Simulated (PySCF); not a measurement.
# CH₂Br₂: NMR shieldings, spin-spin couplings, relativistic core levels

Wanted: NMR shieldings, spin-spin couplings, relativistic core levels for CH₂Br₂ (`BrCBr`).

Computed with PySCF 2.14.0 and routines of our own; the level stands in each step. Atoms count from 0.

### Step 1. The system as given

5 atoms, charge 0, multiplicity 1; geometry from: GFN2-xTB.

### Step 2. Geometry optimisation at PBE0-D3(BJ)/def2-SVP

What the job is given:

```
{"job": {"xc": "PBE0", "basis": "def2-SVP", "d3": "d3bj", "grid": 1, "maxiter": 30, "shake": 0.01, "kind": "geom"}, "charge": 0, "multiplicity": 1}
Br    -1.575850     0.888990    -0.025250
C     -0.006480    -0.191830     0.001170
Br     1.604580     0.866420    -0.048080
H      0.026830    -0.763570     0.920870
H     -0.015510    -0.833970    -0.886590
```

On the command line:

```sh
OMP_NUM_THREADS=1 python heavy_run.py task.json out
```

The driver reads the jobs from task.json and runs them one after another.

Output:

```text
step   0  E = -5186.31872222  max force = 0.007350
step   1  E = -5186.31910812  max force = 0.002814
step   2  E = -5186.31914953  max force = 0.000825
step   3  E = -5186.31915234  max force = 0.000365
optimisation converged
```

It took 12 s on 1 thread of Arm Neoverse V1, shared host; peak memory 0.36 GiB.

Along the way:

| step | energy from step 0 (eV) | largest force component (eV/Å) |
| --- | --- | --- |
| 0 | 0.0000 | 0.3780 |
| 1 | -0.0105 | 0.1447 |
| 2 | -0.0116 | 0.0424 |
| 3 | -0.0117 | 0.0188 |

Close pairs (by a distance rule), those that changed most:

| bond | before (Å) | after (Å) | change (Å) |
| --- | --- | --- | --- |
| Br0–C1 | 1.906 | 1.924 | +0.018 |
| C1–H3 | 1.083 | 1.094 | +0.011 |
| C1–Br2 | 1.928 | 1.922 | -0.006 |
| C1–H4 | 1.096 | 1.094 | -0.001 |

The next job starts from the end point, and lists it.

| at the end point | value |
| --- | --- |
| point group (found at 0.08 Å tolerance) | C2v |
| rotational constants (GHz, main isotopes) | 26.811, 1.224, 1.180 |
| dipole moment (D) | 1.48 |

### Step 3. NMR shieldings: PBE0/pcJ-2 Br:dyall-v3z (triple-zeta basis), spin–orbit

What the job is given:

```
{"job": {"kind": "hnmr", "xc": "PBE0", "basis": {"default": "pcJ-2", "Br": "dyall-v3z"}, "rel": "so"}, "charge": 0, "multiplicity": 1}
Br    -1.634295     0.904494     0.030504
C     -0.020020    -0.141521     0.039307
Br     1.590377     0.895480    -0.120055
H      0.021132    -0.685651     0.987732
H     -0.062819    -0.829326    -0.810861
```

Method: PBE0/pcJ-2 Br:dyall-v3z GIAO NMR shielding, X2C with spin-orbit coupling, screened-nuclear two-electron part, Gaussian nuclei, gas phase.

Output:

```text
spin-free SCF
coarse grid: 24792 points
cycle   1  E = -5251.3866220867  dE =  1.717e-02  |g| = 3.500e-01  |ddm| = 1.505e+00
cycle   2  E = -5251.3648998033  dE =  2.172e-02  |g| = 3.930e-01  |ddm| = 4.338e-01
cycle   3  E = -5251.4004146490  dE = -3.551e-02  |g| = 1.241e-01  |ddm| = 3.012e-01
cycle   4  E = -5251.4036669615  dE = -3.252e-03  |g| = 1.813e-02  |ddm| = 6.148e-02
cycle   5  E = -5251.4036957974  dE = -2.884e-05  |g| = 2.226e-03  |ddm| = 1.092e-02
cycle   6  E = -5251.4036968430  dE = -1.046e-06  |g| = 8.127e-04  |ddm| = 2.307e-03
final grid: 48104 points
cycle   7  E = -5251.4036023724  dE = -1.320e-06  |g| = 6.275e-03  |ddm| = 1.429e-03
cycle   8  E = -5251.4036023030  dE =  6.945e-08  |g| = 9.683e-04  |ddm| = 1.250e-03
cycle   9  E = -5251.4036021088  dE =  1.941e-07  |g| = 1.315e-03  |ddm| = 1.424e-03
cycle  10  E = -5251.4036025186  dE = -4.098e-07  |g| = 1.881e-04  |ddm| = 8.209e-04
cycle  11  E = -5251.4036025274  dE = -8.781e-09  |g| = 1.236e-05  |ddm| = 1.286e-04
converged SCF energy = -5251.4036025274
two-component SCF
cycle   1  E = -5251.2681137121  dE = -5.251e+03  |FDS-SDF| = 3.717e+01
cycle   2  E = -5251.5624553701  dE = -2.943e-01  |FDS-SDF| = 1.369e-01
cycle   3  E = -5251.5627327371  dE = -2.774e-04  |FDS-SDF| = 5.949e-03
cycle   4  E = -5251.5627549731  dE = -2.224e-05  |FDS-SDF| = 2.790e-03
cycle   5  E = -5251.5627580383  dE = -3.065e-06  |FDS-SDF| = 1.463e-03
cycle   6  E = -5251.5627593314  dE = -1.293e-06  |FDS-SDF| = 2.753e-04
cycle   7  E = -5251.5627593721  dE = -4.070e-08  |FDS-SDF| = 2.231e-04
cycle   8  E = -5251.5627593858  dE = -1.368e-08  |FDS-SDF| = 1.950e-05
converged, E = -5251.5627593858

Field gradients (au) and densities at the nuclei (bohr^-3)
atom        Vxx        Vyy        Vzz        centre      nuclear mean
  0 Br    -4.0046    -4.4377     8.4423      44134.407      43494.883
  1 C      0.0324     0.3781    -0.4105        126.601        126.596
  2 Br    -4.0033    -4.4394     8.4427      44134.404      43494.880
  3 H     -0.1295    -0.1376     0.2671          0.476          0.476
  4 H     -0.1293    -0.1375     0.2668          0.476          0.476
without picture change
  0 Br                           8.7464                     78479.604
  2 Br                           8.7468                     78479.598

Core orbital energies (eV)
atom   shell        mean    spread
  0 Br 1s       -13365.075   0.000
  0 Br 2s        -1754.352   0.000
  0 Br 3s         -247.343   0.000
  0 Br 4s          -22.614   0.000
  0 Br 2p1/2     -1578.013   0.000
  0 Br 2p3/2     -1530.602   0.070
  0 Br 3p1/2      -185.639   0.000
  0 Br 3p3/2      -178.687   0.215
  0 Br 3d3/2       -71.711   0.244
  0 Br 3d5/2       -70.619   0.327
  2 Br 1s       -13365.080   0.000
  2 Br 2s        -1754.358   0.000
  2 Br 3s         -247.348   0.000
  2 Br 4s          -22.619   0.000
  2 Br 2p1/2     -1578.019   0.000
  2 Br 2p3/2     -1530.607   0.070
  2 Br 3p1/2      -185.644   0.000
  2 Br 3p3/2      -178.693   0.215
  2 Br 3d3/2       -71.716   0.244
  2 Br 3d5/2       -70.624   0.327

Shielding tensors (ppm)
atom      isotropic    diamagn.    paramagn.     s11        s22        s33       span
  0 Br     2385.04     2981.77     -596.73    1729.94    2242.68    3182.49    1452.55
  1 C       163.27      239.02      -75.75     124.67     163.83     201.32      76.66
  2 Br     2387.29     2981.79     -594.50    1734.79    2245.95    3181.13    1446.34
  3 H        26.12       27.58       -1.47      17.19      28.19      32.96      15.77
  4 H        26.11       27.62       -1.51      17.18      28.19      32.95      15.77
```

Run time: 4.1 min. Hardware: 1 thread of Arm Neoverse V1, shared host; peak memory 1.6 GiB.

Key values:

| quantity | value |
| --- | --- |
| energy from spin-orbit coupling | -0.1592 Eh |

Orbitals, density, ELF and potential are computed afterwards from the orbital file.

Frontier orbitals at PBE0/dyall-v3z+pcJ-2, with the share of their density that lies nearest to each atom:

| orbital | energy (eV) | lies on |
| --- | --- | --- |
| HOMO | -8.03 | Br0, Br2 about 48 % each |
| LUMO | -1.07 | Br0, Br2 about 29 % each; C1 25 %; H3, H4 about 8 % each |

ELF in a plane through or near 3 of the atoms.

Ten even steps from '0' (0.00) to '9' (0.88):
```
0000000000000000000000000000
0000000000000000000000000000
0000000000000000000000000000
0000000000000000000000000000
0000000000000000000000000000
0000000000001111000000000000
0000011000024554200001100000
0000244310036776300134420000
0002678864344225434688762000
0013799987662552667899973100
0014899643598338953469984100
0014897366289779826627984100
0013684567465336647754863100
0001575355375115735525751000
0000257778984004898777530000
0000136899983003899986310000
0000013578851001588753100000
0000001345520000255431000000
0000000001000000001000000000
0000000000000000000000000000
```
The map spans 8.4 Å across and 6.9 Å up, centred on the molecule. Atoms in the plane (x, y in Å): Br0 (1.6, -0.9), C1 (0.0, 0.2), Br2 (-1.6, -0.9).

log10 of the density (e/Å³) in the same plane.

Ten even steps from '0' (-4.0) to '9' (2.6):
```
0000000000000000000000000000
0000000000000000000000000000
0000000000001111000000000000
0000000000111221110000000000
0000001111223333221111000000
0000111122233443322211110000
0011222233344554433322221100
0112233333445555443333322110
1122344444556666554444432211
1123445555556886555555443211
1223455666666666666665543221
1233456687665555667766543321
1233456799755555579976543221
1223456687655445568866543221
1123445566554444556655443211
0122344555544334455554432210
0012233444433333344443322100
0001223333332222333333221000
0000112222222112222222110000
0000011111111111111111100000
```
The map spans 8.4 Å across and 6.9 Å up, centred on the molecule. Atoms in the plane (x, y in Å): Br0 (1.6, -0.9), C1 (0.0, 0.2), Br2 (-1.6, -0.9).

On the surface of density 0.002 e/bohr³ the electrostatic potential runs from -0.46 V near Br0 to 1.54 V near H3.

### Step 4. Spin-spin couplings: PBE0/pcJ-2 Br:dyall-v3z (triple-zeta basis), spin–orbit

What the job is given:

```
{"job": {"kind": "hj", "xc": "PBE0", "basis": {"default": "pcJ-2", "Br": "dyall-v3z"}, "rel": "so", "atoms": [0]}, "charge": 0, "multiplicity": 1}
Br    -1.634295     0.904494     0.030504
C     -0.020020    -0.141521     0.039307
Br     1.590377     0.895480    -0.120055
H      0.021132    -0.685651     0.987732
H     -0.062819    -0.829326    -0.810861
```

Level: PBE0/pcJ-2 Br:dyall-v3z indirect spin-spin coupling, X2C with spin-orbit coupling, screened-nuclear two-electron part, Gaussian nuclei, gas phase.

Output:

```text
spin-free SCF
coarse grid: 24792 points
cycle   1  E = -5251.3866220867  dE =  1.717e-02  |g| = 3.500e-01  |ddm| = 1.505e+00
cycle   2  E = -5251.3648998033  dE =  2.172e-02  |g| = 3.930e-01  |ddm| = 4.338e-01
cycle   3  E = -5251.4004146490  dE = -3.551e-02  |g| = 1.241e-01  |ddm| = 3.012e-01
cycle   4  E = -5251.4036669615  dE = -3.252e-03  |g| = 1.813e-02  |ddm| = 6.148e-02
cycle   5  E = -5251.4036957974  dE = -2.884e-05  |g| = 2.226e-03  |ddm| = 1.092e-02
cycle   6  E = -5251.4036968430  dE = -1.046e-06  |g| = 8.127e-04  |ddm| = 2.307e-03
final grid: 48104 points
cycle   7  E = -5251.4036023724  dE = -1.320e-06  |g| = 6.275e-03  |ddm| = 1.429e-03
cycle   8  E = -5251.4036023030  dE =  6.945e-08  |g| = 9.683e-04  |ddm| = 1.250e-03
cycle   9  E = -5251.4036021088  dE =  1.941e-07  |g| = 1.315e-03  |ddm| = 1.424e-03
cycle  10  E = -5251.4036025186  dE = -4.098e-07  |g| = 1.881e-04  |ddm| = 8.209e-04
cycle  11  E = -5251.4036025274  dE = -8.781e-09  |g| = 1.236e-05  |ddm| = 1.286e-04
converged SCF energy = -5251.4036025274
two-component SCF
cycle   1  E = -5251.2681137121  dE = -5.251e+03  |FDS-SDF| = 3.717e+01
cycle   2  E = -5251.5624553701  dE = -2.943e-01  |FDS-SDF| = 1.369e-01
cycle   3  E = -5251.5627327371  dE = -2.774e-04  |FDS-SDF| = 5.949e-03
cycle   4  E = -5251.5627549731  dE = -2.224e-05  |FDS-SDF| = 2.790e-03
cycle   5  E = -5251.5627580383  dE = -3.065e-06  |FDS-SDF| = 1.463e-03
cycle   6  E = -5251.5627593314  dE = -1.293e-06  |FDS-SDF| = 2.753e-04
cycle   7  E = -5251.5627593721  dE = -4.070e-08  |FDS-SDF| = 2.231e-04
cycle   8  E = -5251.5627593858  dE = -1.368e-08  |FDS-SDF| = 1.950e-05
converged, E = -5251.5627593858

Indirect spin-spin couplings
  i        j     bonds      J/Hz   K/1e19 T2/J   anisotropy/Hz
  0  79Br   1  13C    1     -147.61     -194.35       127.0
  0  79Br   2  79Br   2       90.42      119.10        38.9
  0  79Br   3   1H    2       19.63        6.50       -29.0
  0  79Br   4   1H    2       19.64        6.50       -29.0
```

Wall time 3.3 min (1 thread of Arm Neoverse V1, shared host); peak memory 1.3 GiB.

In short:

| quantity | value |
| --- | --- |
| energy from spin-orbit coupling | -0.1592 Eh |

### Step 5. Relativistic core levels: PBE0/pcJ-2 Br:dyall-v3z (triple-zeta basis), spin–orbit

What the job is given:

```
{"job": {"kind": "hxps", "xc": "PBE0", "basis": {"default": "pcJ-2", "Br": "dyall-v3z"}, "rel": "so", "holes": [[0, "3d"]]}, "charge": 0, "multiplicity": 1}
Br    -1.634295     0.904494     0.030504
C     -0.020020    -0.141521     0.039307
Br     1.590377     0.895480    -0.120055
H      0.021132    -0.685651     0.987732
H     -0.062819    -0.829326    -0.810861
```

With the program's defaults for keys left out, this is: PBE0/pcJ-2 Br:dyall-v3z core ionisation, delta-SCF with one localised hole, X2C with spin-orbit coupling, screened-nuclear two-electron part, Gaussian nuclei, gas phase.

Output:

```text
spin-free SCF
coarse grid: 24792 points
cycle   1  E = -5251.3866220867  dE =  1.717e-02  |g| = 3.500e-01  |ddm| = 1.505e+00
cycle   2  E = -5251.3648998033  dE =  2.172e-02  |g| = 3.930e-01  |ddm| = 4.338e-01
cycle   3  E = -5251.4004146490  dE = -3.551e-02  |g| = 1.241e-01  |ddm| = 3.012e-01
cycle   4  E = -5251.4036669615  dE = -3.252e-03  |g| = 1.813e-02  |ddm| = 6.148e-02
cycle   5  E = -5251.4036957974  dE = -2.884e-05  |g| = 2.226e-03  |ddm| = 1.092e-02
cycle   6  E = -5251.4036968430  dE = -1.046e-06  |g| = 8.127e-04  |ddm| = 2.307e-03
final grid: 48104 points
cycle   7  E = -5251.4036023724  dE = -1.320e-06  |g| = 6.275e-03  |ddm| = 1.429e-03
cycle   8  E = -5251.4036023030  dE =  6.945e-08  |g| = 9.683e-04  |ddm| = 1.250e-03
cycle   9  E = -5251.4036021088  dE =  1.941e-07  |g| = 1.315e-03  |ddm| = 1.424e-03
cycle  10  E = -5251.4036025186  dE = -4.098e-07  |g| = 1.881e-04  |ddm| = 8.209e-04
cycle  11  E = -5251.4036025274  dE = -8.781e-09  |g| = 1.236e-05  |ddm| = 1.286e-04
converged SCF energy = -5251.4036025274
two-component SCF
cycle   1  E = -5251.2681137121  dE = -5.251e+03  |FDS-SDF| = 3.717e+01
cycle   2  E = -5251.5624553701  dE = -2.943e-01  |FDS-SDF| = 1.369e-01
cycle   3  E = -5251.5627327371  dE = -2.774e-04  |FDS-SDF| = 5.949e-03
cycle   4  E = -5251.5627549731  dE = -2.224e-05  |FDS-SDF| = 2.790e-03
cycle   5  E = -5251.5627580383  dE = -3.065e-06  |FDS-SDF| = 1.463e-03
cycle   6  E = -5251.5627593314  dE = -1.293e-06  |FDS-SDF| = 2.753e-04
cycle   7  E = -5251.5627593721  dE = -4.070e-08  |FDS-SDF| = 2.231e-04
cycle   8  E = -5251.5627593858  dE = -1.368e-08  |FDS-SDF| = 1.950e-05
converged, E = -5251.5627593858

Field gradients (au) and densities at the nuclei (bohr^-3)
atom        Vxx        Vyy        Vzz        centre      nuclear mean
  0 Br    -4.0046    -4.4377     8.4423      44134.407      43494.883
  1 C      0.0324     0.3781    -0.4105        126.601        126.596
  2 Br    -4.0033    -4.4394     8.4427      44134.404      43494.880
  3 H     -0.1295    -0.1376     0.2671          0.476          0.476
  4 H     -0.1293    -0.1375     0.2668          0.476          0.476
without picture change
  0 Br                           8.7464                     78479.604
  2 Br                           8.7468                     78479.598

Core orbital energies (eV)
atom   shell        mean    spread
  0 Br 1s       -13365.075   0.000
  0 Br 2s        -1754.352   0.000
  0 Br 3s         -247.343   0.000
  0 Br 4s          -22.614   0.000
  0 Br 2p1/2     -1578.013   0.000
  0 Br 2p3/2     -1530.602   0.070
  0 Br 3p1/2      -185.639   0.000
  0 Br 3p3/2      -178.687   0.215
  0 Br 3d3/2       -71.711   0.244
  0 Br 3d5/2       -70.619   0.327
  2 Br 1s       -13365.080   0.000
  2 Br 2s        -1754.358   0.000
  2 Br 3s         -247.348   0.000
  2 Br 4s          -22.619   0.000
  2 Br 2p1/2     -1578.019   0.000
  2 Br 2p3/2     -1530.607   0.070
  2 Br 3p1/2      -185.644   0.000
  2 Br 3p3/2      -178.693   0.215
  2 Br 3d3/2       -71.716   0.244
  2 Br 3d5/2       -70.624   0.327

hole in 3d5/2 of atom 0
cycle   1  E = -5248.3932300627  dE = -5.248e+03  |FDS-SDF| = 2.205e+00
cycle   2  E = -5248.4873972382  dE = -9.417e-02  |FDS-SDF| = 2.230e+00
cycle   3  E = -5248.7614872220  dE = -2.741e-01  |FDS-SDF| = 1.418e-01
cycle   4  E = -5248.7628390010  dE = -1.352e-03  |FDS-SDF| = 8.993e-02
cycle   5  E = -5248.7637999346  dE = -9.609e-04  |FDS-SDF| = 1.121e-02
cycle   6  E = -5248.7638243006  dE = -2.437e-05  |FDS-SDF| = 5.984e-03
cycle   7  E = -5248.7638369145  dE = -1.261e-05  |FDS-SDF| = 2.389e-03
cycle   8  E = -5248.7638636754  dE = -2.676e-05  |FDS-SDF| = 4.345e-03
cycle   9  E = -5248.7638311254  dE =  3.255e-05  |FDS-SDF| = 7.905e-04
cycle  10  E = -5248.7638328087  dE = -1.683e-06  |FDS-SDF| = 1.076e-03
cycle  11  E = -5248.7638310845  dE =  1.724e-06  |FDS-SDF| = 5.006e-04
cycle  12  E = -5248.7638316207  dE = -5.362e-07  |FDS-SDF| = 6.842e-04
cycle  13  E = -5248.7638308710  dE =  7.497e-07  |FDS-SDF| = 3.494e-04
cycle  14  E = -5248.7638308681  dE =  2.876e-09  |FDS-SDF| = 2.982e-04
converged, E = -5248.7638308681

Core binding energies (eV)
atom   line    delta-SCF   -orbital   splitting
  0 Br 3d5/2      76.084      70.62     1.092
```

Wall time 2.8 min (1 thread of Arm Neoverse V1, shared host); peak memory 1.5 GiB.

Key values:

| quantity | value |
| --- | --- |
| energy from spin-orbit coupling | -0.1592 Eh |

### Step 6. Results

```
                                                                                         quantity                                                   value
                                                                                      point group                                                     C2v
                                                             rotational constants (main isotopes)                                   26.81, 1.22, 1.18 GHz
energy from spin-orbit coupling (step 3, PBE0/pcJ-2 Br:dyall-v3z (triple-zeta basis), spin–orbit)                                              -0.1592 Eh
                     shieldings (step 3, PBE0/pcJ-2 Br:dyall-v3z (triple-zeta basis), spin–orbit)  Br0 2385.0, C1 163.3, Br2 2387.3, H3 26.1, H4 26.1 ppm
                                                            surface potential, least and greatest                                      -0.46 V and 1.54 V
energy from spin-orbit coupling (step 4, PBE0/pcJ-2 Br:dyall-v3z (triple-zeta basis), spin–orbit)                                              -0.1592 Eh
       largest reduced coupling (step 4, PBE0/pcJ-2 Br:dyall-v3z (triple-zeta basis), spin–orbit)               Br0–C1: J = -147.6 Hz, K = -194·10¹⁹ T²/J
       Br0 3d5/2 binding energy (step 5, PBE0/pcJ-2 Br:dyall-v3z (triple-zeta basis), spin–orbit)                                  76.1 eV, 3d3/2 77.2 eV
energy from spin-orbit coupling (step 5, PBE0/pcJ-2 Br:dyall-v3z (triple-zeta basis), spin–orbit)                                              -0.1592 Eh
```

The optimisation took 3 steps and gained 0.012 eV; among the close pairs (by a distance rule), Br0–C1 changed most, from 1.906 to 1.924 Å. By nearest atom (PBE0/dyall-v3z+pcJ-2), the HOMO sits on Br0, Br2 about 48 % each and the LUMO on Br0, Br2 about 29 % each; C1 25 %.
